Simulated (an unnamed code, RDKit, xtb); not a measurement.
**C5H7NO2: ranking a sample of isomers**

A sample of isomers of C5H7NO2 is drawn. Aim: find which of them has the lowest free energy at 298.15 K, then its properties. The sample is small against all isomers, and the most stable one of this formula need not be in it.

The funnel: GFN2-xTB relaxations, single points with a density functional, relaxations at B3LYP/def2-SVP, harmonic vibrations (at GFN2-xTB), and a last energy at a higher level. All values are calculated.

## 1. Possible bonding patterns

Isomers were taken from a list of plausible structures; this is a sample, not all of them. That gives 14 candidates.

```csv
label,SMILES,spin
c006,N=CC1(OC=O)CC1,singlet
c023,N#CCCCC(=O)O,singlet
c064,N#CC[C@@H]1COCO1,singlet
c065,C=COC(=C)NC=O,singlet
c105,NC(=O)[C@@H]1C=COC1,singlet
c165,CC(=O)O/C=C\C=N,singlet
c243,COC1=CCNC1=O,singlet
c297,COC1(C#N)COC1,singlet
c361,COc1conc1C,singlet
c620,C=COCC(=O)C=N,singlet
c623,C=COC(=C)C(N)=O,singlet
c635,C=C(C(C)=O)C(N)=O,singlet
c689,O=C[C@@H]1CCNC1=O,singlet
c994,CCC(=O)OCC#N,singlet
```

Candidates are built by distance geometry, with a force field where one applies, in up to four conformers (letters a to d).

## 2. First filter: tight binding

All 43 starts are relaxed the same way. One of them, c023a (taken from a list of plausible isomers, embedded by distance geometry and MMFF94), in full:

start.xyz

```xyz
15
c023a
C      1.699205    -1.584445     0.022853
C      1.038947    -0.304718    -0.076979
C      1.566520     0.816716     0.806414
C      1.423478     0.555647     2.345421
C      0.031608     0.700916     2.765472
N      2.308531    -2.548989     0.162075
O     -0.925160     0.952923     2.116885
O     -0.148327     0.506112     4.101524
H     -0.056550    -0.422139     0.158825
H      1.042470     0.077718    -1.151769
H      1.087947     1.743133     0.578561
H      2.684240     0.911551     0.608435
H      1.801915    -0.429818     2.579799
H      2.014209     1.279100     2.837053
H     -1.039639     0.622502     4.276796
```

The run is started by

```
xtb start.xyz --gfn 2 --opt
```

Output, shortened:

```text
* xtb version 6.7.1
[...]
          :  # basis functions                  39          :
[...]
          :  # electrons                        44          :
[...]
          :  Hamiltonian                  GFN2-xTB          :
[...]
          :  net charge                          0          :
          :  unpaired electrons                  0          :
[...]
   *** convergence criteria satisfied after 11 iterations ***
[...]
   *** GEOMETRY OPTIMIZATION CONVERGED AFTER 15 ITERATIONS ***
[...]
   *** convergence criteria satisfied after 3 iterations ***
[...]
         ::                     SUMMARY                     ::
         :::::::::::::::::::::::::::::::::::::::::::::::::::::
         :: total energy             -25.304730375291 Eh    ::
         :: gradient norm              0.000306305011 Eh/a0 ::
         :: HOMO-LUMO gap              4.832399077640 eV    ::
         ::.................................................::
         :: SCC energy               -25.640463596216 Eh    ::
         :: -> isotropic ES            0.057608518779 Eh    ::
         :: -> anisotropic ES          0.001362791890 Eh    ::
         :: -> anisotropic XC          0.018645222880 Eh    ::
         :: -> dispersion             -0.009596514176 Eh    ::
         :: repulsion energy           0.335733220925 Eh    ::
         :: add. restraining           0.000000000000 Eh    ::
         :: total charge              -0.000000000000 e     ::
         :::::::::::::::::::::::::::::::::::::::::::::::::::::
[...]
        22        2.0000           -0.4233109             -11.5189 (HOMO)
        23                         -0.2457235              -6.6865 (LUMO)
[...]
     #   Z          covCN         q      C6AA      α(0)
     1   6          1.898     0.115    28.271     8.587
     2   6          3.804    -0.060    21.656     6.625
     3   6          3.808    -0.048    21.421     6.588
     4   6          3.803    -0.091    22.238     6.714
     5   6          2.689     0.363    20.835     7.470
     6   7          0.911    -0.245    26.398     7.431
     7   8          0.856    -0.411    21.901     6.274
     8   8          1.660    -0.378    20.424     6.101
     9   1          0.924     0.090     1.876     2.142
    10   1          0.924     0.071     2.075     2.252
    11   1          0.924     0.056     2.241     2.341
    12   1          0.924     0.048     2.349     2.397
    13   1          0.924     0.082     1.960     2.189
    14   1          0.924     0.075     2.029     2.228
[...]
     #   Z sym  total        # sym  WBO       # sym  WBO       # sym  WBO
 ---------------------------------------------------------------------------
     1   6      3.945 --     6      2.844     2      1.058
     2   6      3.995 --     1      1.058     3      0.980    10      0.944
                             9      0.937
     3   6      3.994 --     4      1.010     2      0.980    12      0.978
                            11      0.974
     4   6      3.994 --     3      1.010     5      0.981    14      0.952
                            13      0.947
     5   6      3.912 --     7      1.762     8      1.134     4      0.981
     6   7      3.004 --     1      2.844
     7   8      2.039 --     5      1.762     8      0.172
     8   8      2.199 --     5      1.134    15      0.865     7      0.172
     9   1      0.992 --     2      0.937
    10   1      0.995 --     2      0.944
[...]
molecular dipole:
                 x           y           z       tot (Debye)
 q only:        0.095       0.804       0.303
   full:       -0.171       1.203       0.341       3.208
molecular quadrupole (traceless):
[...]
          | TOTAL ENERGY              -25.304730375291 Eh   |
          | GRADIENT NORM               0.000306305011 Eh/α |
          | HOMO-LUMO GAP               4.832399077640 eV   |
           -------------------------------------------------
[...]
```

## 3. The minima found

43 of the 43 relaxations converged; 1 ended on a minimum already found. 42 distinct structures remain, the lowest 22 here:

```csv
label,start,SMILES after,spin,energy (kcal/mol)
c689a,drawn,O=C[C@@H]1CCNC1=O,singlet,0.0
c689b,drawn,O=C[C@@H]1CCNC1=O,singlet,0.4
c243a,drawn,COC1=CCNC1=O,singlet,5.4
c243b,drawn,COC1=CCNC1=O,singlet,6.2
c105b,drawn,NC(=O)[C@@H]1C=COC1,singlet,10.9
c105a,drawn,NC(=O)[C@@H]1C=COC1,singlet,11.1
c105c,drawn,NC(=O)[C@@H]1C=COC1,singlet,13.5
c023a,drawn,N#CCCCC(=O)O,singlet,15.7
c023b,drawn,N#CCCCC(=O)O,singlet,16.7
c023d,drawn,N#CCCCC(=O)O,singlet,17.4
c023c,drawn,N#CCCCC(=O)O,singlet,17.6
c994b,drawn,CCC(=O)OCC#N,singlet,23.5
c994d,drawn,CCC(=O)OCC#N,singlet,23.6
c635a,drawn,C=C(C(C)=O)C(N)=O,singlet,23.9
c994a,drawn,CCC(=O)OCC#N,singlet,24.1
c994c,drawn,CCC(=O)OCC#N,singlet,24.3
c064a,drawn,N#CC[C@@H]1COCO1,singlet,25.6
c064c,drawn,N#CC[C@@H]1COCO1,singlet,25.8
c635b,drawn,C=C(C(C)=O)C(N)=O,singlet,25.9
c635c,drawn,C=C(C(C)=O)C(N)=O,singlet,26.7
c361a,drawn,COc1conc1C,singlet,27.2
c064b,drawn,N#CC[C@@H]1COCO1,singlet,28.1
```

## 4. Screening with a density functional

A choice of the minima (the low ones first, few conformers of a pattern, up to a cap) and the lowest that fell apart get a single point at r2SCAN-D4/def2-SVP on the tight-binding geometry, and one at HF/STO-3G for comparison. The lowest singlets are also tried as triplets at the same geometry (label ending in t). Within 30 kcal/mol but not screened, among others: c105c, c023d, c023c, c994a, c994c, c635c, c064b. The first, c689a:

input.yaml

```yaml
crystal:
  periodic: [false, false, false]
  atoms:
    - {symbol: C, position_ang: [-2.715403, -1.845443, -0.791998]}
    - {symbol: C, position_ang: [-2.537504, -0.353569, -0.698565]}
    - {symbol: C, position_ang: [-1.533969, 0.201351, -1.708294]}
    - {symbol: C, position_ang: [-0.204325, 0.237546, -0.942988]}
    - {symbol: C, position_ang: [-1.888784, -0.085591, 0.676936]}
    - {symbol: N, position_ang: [-0.617849, 0.272971, 0.440462]}
    - {symbol: O, position_ang: [-2.081047, -2.567874, -1.508135]}
    - {symbol: O, position_ang: [-2.428672, -0.185832, 1.749113]}
    - {symbol: H, position_ang: [-3.484417, -2.233206, -0.100692]}
    - {symbol: H, position_ang: [-3.518835, 0.121753, -0.726741]}
    - {symbol: H, position_ang: [-1.469316, -0.441772, -2.584438]}
    - {symbol: H, position_ang: [-1.825054, 1.203095, -2.021302]}
    - {symbol: H, position_ang: [0.394630, 1.117622, -1.188138]}
    - {symbol: H, position_ang: [0.391932, -0.660608, -1.142613]}
    - {symbol: H, position_ang: [0.036442, 0.418988, 1.192087]}
basis:
  gaussian: {orbitals: def2-SVP}
hamiltonian: {xc: r2scan, dispersion: d4}
scf: {lower_state_search: off}
```

The run is started by

```
dft run input.yaml --threads 4 --pin off --max-ram 7830MiB --events-out events.jsonl --progress --plain --runs-dir runs
```

Output, shortened:

```text
Warning: RAYON_NUM_THREADS=4 ignored (pool sized by the plan → 4); use --threads N
Functional definition: r2SCAN
  name "r2SCAN"
[...]
1654 factors; their error is unknown
[...]
mean field -10869.24538256 eV, -399.4374003701 hartree, gradient 5.1e-6 eV, S^2 0.000000; 0 other end points of the search recorded, 0 dependent functions left out
reference -10869.24539209 eV, -399.4374007202 hartree; 30, 30 occupied and 117, 117 virtual orbitals, 1654 factors
Total energy: -10869.34463638 eV, -399.4410478804 hartree
Checks for a lower state left out: stability, starts, cluster_reference, orbital_swaps, neighbouring_geometries, increment
```

It took 1.7 s on 4 threads of Arm Neoverse V2, shared host; peak memory 0.2 GiB.

Relative energies in kcal/mol, each column from its lowest structure that stays in one piece:

```csv
label,SMILES,spin,GFN2-xTB,HF/STO-3G,r2SCAN-D4/def2-SVP
c689a,O=C[C@@H]1CCNC1=O,singlet,0.0,16.6,0.0
c689b,O=C[C@@H]1CCNC1=O,singlet,0.4,16.4,0.3
c023a,N#CCCCC(=O)O,singlet,15.7,16.0,3.0
c023b,N#CCCCC(=O)O,singlet,16.7,16.0,4.4
c635a,C=C(C(C)=O)C(N)=O,singlet,23.9,55.4,4.5
c635b,C=C(C(C)=O)C(N)=O,singlet,25.9,58.8,9.8
c243b,COC1=CCNC1=O,singlet,6.2,28.4,14.7
c105b,NC(=O)[C@@H]1C=COC1,singlet,10.9,31.6,14.9
c105a,NC(=O)[C@@H]1C=COC1,singlet,11.1,32.1,15.4
c243a,COC1=CCNC1=O,singlet,5.4,29.8,15.5
c994b,CCC(=O)OCC#N,singlet,23.5,17.2,17.6
c994d,CCC(=O)OCC#N,singlet,23.6,17.8,18.9
c064a,N#CC[C@@H]1COCO1,singlet,25.6,0.0,37.5
c064c,N#CC[C@@H]1COCO1,singlet,25.8,0.2,38.5
c361a,COc1conc1C,singlet,27.2,26.6,52.2
c689at,O=C[C@@H]1CCNC1=O,triplet,–,–,81.8
c023at,N#CCCCC(=O)O,triplet,–,–,127.2
```

Measured from c689a, GFN2-xTB misplaces c361a by 25 kcal/mol against r2SCAN-D4/def2-SVP, so minima dropped on its energies alone could hide the lowest isomer.

## 5. Third filter: density-functional geometries

6 candidates are relaxed at B3LYP/def2-SVP (chosen among the lowest in one piece, one conformer a pattern). The first, c689a:

input.yaml

```yaml
crystal:
  periodic: [false, false, false]
  atoms:
    - symbol: C
      position_ang: [-2.715403, -1.845443, -0.791998]
    - symbol: C
      position_ang: [-2.537504, -0.353569, -0.698565]
    - symbol: C
      position_ang: [-1.533969, 0.201351, -1.708294]
    - symbol: C
      position_ang: [-0.204325, 0.237546, -0.942988]
    - symbol: C
      position_ang: [-1.888784, -0.085591, 0.676936]
    - symbol: N
      position_ang: [-0.617849, 0.272971, 0.440462]
    - symbol: O
      position_ang: [-2.081047, -2.567874, -1.508135]
    - symbol: O
      position_ang: [-2.428672, -0.185832, 1.749113]
    - symbol: H
      position_ang: [-3.484417, -2.233206, -0.100692]
    - symbol: H
      position_ang: [-3.518835, 0.121753, -0.726741]
    - symbol: H
      position_ang: [-1.469316, -0.441772, -2.584438]
    - symbol: H
      position_ang: [-1.825054, 1.203095, -2.021302]
    - symbol: H
      position_ang: [0.394630, 1.117622, -1.188138]
    - symbol: H
      position_ang: [0.391932, -0.660608, -1.142613]
    - symbol: H
      position_ang: [0.036442, 0.418988, 1.192087]
basis:
  gaussian:
    orbitals: def2-SVP
hamiltonian:
  xc: {name: B3LYP}
scf:
  lower_state_search: "off"
relax:
  f_tol: 0.006
```

The run is started by

```
dft run input.yaml --threads 4 --pin off --max-ram 7830MiB --events-out events.jsonl --progress --plain --runs-dir runs
```

Output, shortened:

```text
Warning: RAYON_NUM_THREADS=4 ignored (pool sized by the plan → 4); use --threads N
[...]
Functional definition: B3LYP
  name "B3LYP"
[...]
1666 factors; integrals over basis functions are off by at most 3.3e-4 eV
[...]
mean field -10875.16024125 eV, -399.6547674174 hartree, gradient 6.7e-6 eV, S^2 0.000000; 0 other end points of the search recorded, 0 dependent functions left out
[...]
reference -10875.16047680 eV, -399.6547760737 hartree; 30, 30 occupied and 117, 117 virtual orbitals, 1666 factors
relax step   1: F+E_penalty+E_count = -10875.16024125 eV  Δ(F+E_penalty+E_count) = +0.000e0 eV  max|allowed force component| = 7.218e-1 eV/Å  Δτ_max = 0.0000 Å  (16 SCF iters, accepted)
[...]
relax step   4: F+E_penalty+E_count = -10875.21613622 eV  Δ(F+E_penalty+E_count) = -8.569e-3 eV  max|allowed force component| = 8.686e-2 eV/Å  Δτ_max = 0.0931 Å  (21 SCF iters, accepted)
[...]
Atom 6 at    -2.294081    -2.584786    -1.650893 Å, force    -0.000727     0.002312     0.003939 eV/Å
Atom 7 at    -2.434173    -0.214536     1.762595 Å, force    -0.001590    -0.000317     0.000986 eV/Å
Atom 8 at    -3.446796    -2.274002    -0.009743 Å, force     0.002219    -0.000268    -0.001023 eV/Å
Atom 9 at    -3.501817     0.116487    -0.720788 Å, force    -0.001486    -0.001366     0.000239 eV/Å
Atom 10 at    -1.420738    -0.475935    -2.592358 Å, force    -0.002339    -0.000831    -0.003593 eV/Å
Atom 11 at    -1.817169     1.176773    -2.049178 Å, force     0.000378    -0.001395     0.000807 eV/Å
Atom 12 at     0.405946     1.164267    -1.204489 Å, force     0.000363    -0.000041    -0.000482 eV/Å
Atom 13 at     0.464578    -0.613596    -1.121306 Å, force     0.002787     0.000678     0.001627 eV/Å
Atom 14 at     0.024624     0.466112     1.235497 Å, force     0.001596     0.000099     0.000543 eV/Å
Dipole moment:     0.378620     0.457942    -0.279557 e Å
Checks for a lower state left out: stability, starts, cluster_reference, orbital_swaps, neighbouring_geometries, increment
```

Wall time 28 s (4 threads of Arm Neoverse V2, shared host); peak memory 0.4 GiB.

Energy change by step (eV): 0.0000, -0.0473, -0.0473, -0.0559, -0.0577, -0.0584, -0.0591, -0.0594, -0.0596, -0.0596, -0.0595, -0.0597, -0.0597.

After the run. Bond lengths: C1–C2 1.523 Å, C2–C3 1.532 Å, C3–C4 1.547 Å, C2–C5 1.548 Å, C4–N6 1.455 Å, C5–N6 1.364 Å, C1–O7 1.205 Å, C5–O8 1.212 Å, C1–H9 1.119 Å, C2–H10 1.103 Å, C3–H11 1.098 Å, C3–H12 1.100 Å, C4–H13 1.102 Å, C4–H14 1.105 Å, N6–H15 1.014 Å. Some angles: C1–C2–C3 114.7°, C1–C2–C5 108.5°, C3–C2–C5 105.1°, C2–C1–O7 124.4°, C2–C3–C4 104.7°, C3–C4–N6 103.1°, C2–C5–N6 106.4°, C2–C5–O8 126.3°, N6–C5–O8 127.3°, C4–N6–C5 115.6°.

## 6. Ranking at B3LYP/def2-SVP

```csv
label,spin,r2SCAN-D4/def2-SVP (kcal/mol),"B3LYP/def2-SVP, relaxed (kcal/mol)",time
c023a,singlet,3.0,0.0,17 s
c689a,singlet,0.0,1.0,28 s
c635a,singlet,4.5,3.4,15 s
c994b,singlet,17.6,12.6,42 s
c243b,singlet,14.7,15.2,14 s
c105b,singlet,14.9,15.7,40 s
```

c023a: Bond lengths: C1–C2 1.466 Å, C2–C3 1.543 Å, C3–C4 1.529 Å, C4–C5 1.514 Å, C1–N6 1.159 Å, C5–O7 1.208 Å, C5–O8 1.345 Å, C2–H9 1.101 Å, C2–H10 1.102 Å, C3–H11 1.101 Å, C3–H12 1.101 Å, C4–H13 1.104 Å, C4–H14 1.103 Å, O8–H15 0.973 Å. Some angles: C1–C2–C3 113.3°, C2–C1–N6 178.3°, C2–C3–C4 114.5°, C3–C4–C5 113.9°, C4–C5–O7 125.7°, C4–C5–O8 111.7°, O7–C5–O8 122.6°, C1–C2–H9 108.8°, C1–C2–H10 108.1°, C3–C2–H9 109.7°.

c689a: Bond lengths: C1–C2 1.523 Å, C2–C3 1.532 Å, C3–C4 1.547 Å, C2–C5 1.548 Å, C4–N6 1.455 Å, C5–N6 1.364 Å, C1–O7 1.205 Å, C5–O8 1.212 Å, C1–H9 1.119 Å, C2–H10 1.103 Å, C3–H11 1.098 Å, C3–H12 1.100 Å, C4–H13 1.102 Å, C4–H14 1.105 Å, N6–H15 1.014 Å. Some angles: C1–C2–C3 114.7°, C1–C2–C5 108.5°, C3–C2–C5 105.1°, C2–C1–O7 124.4°, C2–C3–C4 104.7°, C3–C4–N6 103.1°, C2–C5–N6 106.4°, C2–C5–O8 126.3°, N6–C5–O8 127.3°, C4–N6–C5 115.6°.

c635a: Bond lengths: C1–C2 1.345 Å, C2–C3 1.502 Å, C3–C4 1.518 Å, C2–C5 1.533 Å, C5–N6 1.352 Å, C3–O7 1.222 Å, C5–O8 1.221 Å, C1–H9 1.091 Å, C1–H10 1.093 Å, C4–H11 1.101 Å, C4–H12 1.097 Å, C4–H13 1.101 Å, N6–H14 1.013 Å, N6–H15 1.018 Å. Some angles: C1–C2–C3 121.4°, C1–C2–C5 115.6°, C3–C2–C5 123.1°, C2–C3–C4 118.9°, C2–C3–O7 122.0°, C4–C3–O7 119.2°, C2–C5–N6 116.2°, C2–C5–O8 120.2°, N6–C5–O8 123.6°, C2–C1–H9 123.0°.

c994b: Bond lengths: C1–C2 1.524 Å, C2–C3 1.511 Å, C4–C5 1.471 Å, C5–N6 1.158 Å, C3–O7 1.202 Å, C3–O8 1.366 Å, C4–O8 1.423 Å, C1–H9 1.100 Å, C1–H10 1.100 Å, C1–H11 1.100 Å, C2–H12 1.103 Å, C2–H13 1.104 Å, C4–H14 1.100 Å, C4–H15 1.101 Å. Some angles: C1–C2–C3 113.3°, C2–C3–O7 126.5°, C2–C3–O8 110.5°, O7–C3–O8 123.0°, C4–C5–N6 179.6°, C5–C4–O8 111.4°, C3–O8–C4 117.0°, C1–C2–H12 112.1°, C1–C2–H13 111.8°, C3–C2–H12 107.4°.

## 7. Are they minima? Harmonic frequencies

The lowest few in one piece go on as finalists (c994b, c243b, c105b drop out). In this search the thermal terms come from GFN2-xTB at its own nearest minimum. The first, c023a:

start.xyz

```xyz
15
c023a
C      1.633550    -1.567631     0.101016
C      1.018577    -0.253913    -0.108532
C      1.608715     0.846861     0.796796
C      1.443533     0.592189     2.294978
C      0.007772     0.651130     2.772048
N      2.133186    -2.595177     0.295828
O     -0.959837     0.838404     2.073371
O     -0.081946     0.469034     4.101696
H     -0.065209    -0.337659     0.068612
H      1.150484     0.021520    -1.167751
H      1.115942     1.794368     0.529315
H      2.680769     0.964233     0.573363
H      1.856120    -0.389492     2.587072
H      2.014274     1.330853     2.882196
H     -1.026536     0.511492     4.331356
```

The run is started by

```
xtb start.xyz --gfn 2 --ohess tight
```

Output, shortened:

```text
* xtb version 6.7.1
[...]
          :  # basis functions                  39          :
[...]
          :  # electrons                        44          :
[...]
          :  Hamiltonian                  GFN2-xTB          :
[...]
          :  net charge                          0          :
          :  unpaired electrons                  0          :
[...]
   *** convergence criteria satisfied after 11 iterations ***
[...]
   *** GEOMETRY OPTIMIZATION CONVERGED AFTER 9 ITERATIONS ***
[...]
   *** convergence criteria satisfied after 3 iterations ***
[...]
         ::                     SUMMARY                     ::
         :::::::::::::::::::::::::::::::::::::::::::::::::::::
         :: total energy             -25.304730281070 Eh    ::
         :: gradient norm              0.000309171227 Eh/a0 ::
         :: HOMO-LUMO gap              4.832052554040 eV    ::
         ::.................................................::
         :: SCC energy               -25.640479826980 Eh    ::
         :: -> isotropic ES            0.057596997609 Eh    ::
         :: -> anisotropic ES          0.001370704948 Eh    ::
         :: -> anisotropic XC          0.018647382294 Eh    ::
         :: -> dispersion             -0.009593414160 Eh    ::
         :: repulsion energy           0.335749545910 Eh    ::
         :: add. restraining           0.000000000000 Eh    ::
         :: total charge              -0.000000000000 e     ::
         :::::::::::::::::::::::::::::::::::::::::::::::::::::
[...]
        22        2.0000           -0.4233032             -11.5187 (HOMO)
        23                         -0.2457285              -6.6866 (LUMO)
[...]
molecular dipole:
                 x           y           z       tot (Debye)
 q only:        0.092       0.800       0.308
   full:       -0.175       1.199       0.348       3.204
molecular quadrupole (traceless):
[...]
          | TOTAL ENERGY              -25.304730281070 Eh   |
          | TOTAL ENTHALPY            -25.180367160193 Eh   |
          | TOTAL FREE ENERGY         -25.223353987321 Eh   |
          | GRADIENT NORM               0.000309336772 Eh/α |
[...]
```

## 8. Zero-point energy and free-energy terms

As xtb prints them, at 298.15 K, with its own treatment of low modes:

```csv
label,SMILES,spin,lowest mode (cm⁻¹),zero-point (kcal/mol),G − E (kcal/mol)
c023a,N#CCCCC(=O)O,singlet,36,72.1,51.1
c689a,O=C[C@@H]1CCNC1=O,singlet,58,73.1,52.8
c635a,C=C(C(C)=O)C(N)=O,singlet,42i,71.0,51.0
```

c635a keeps an imaginary mode, a small one that points to a nearly free motion; the harmonic terms are rough for it.

(Continued in part 2 of 2.)
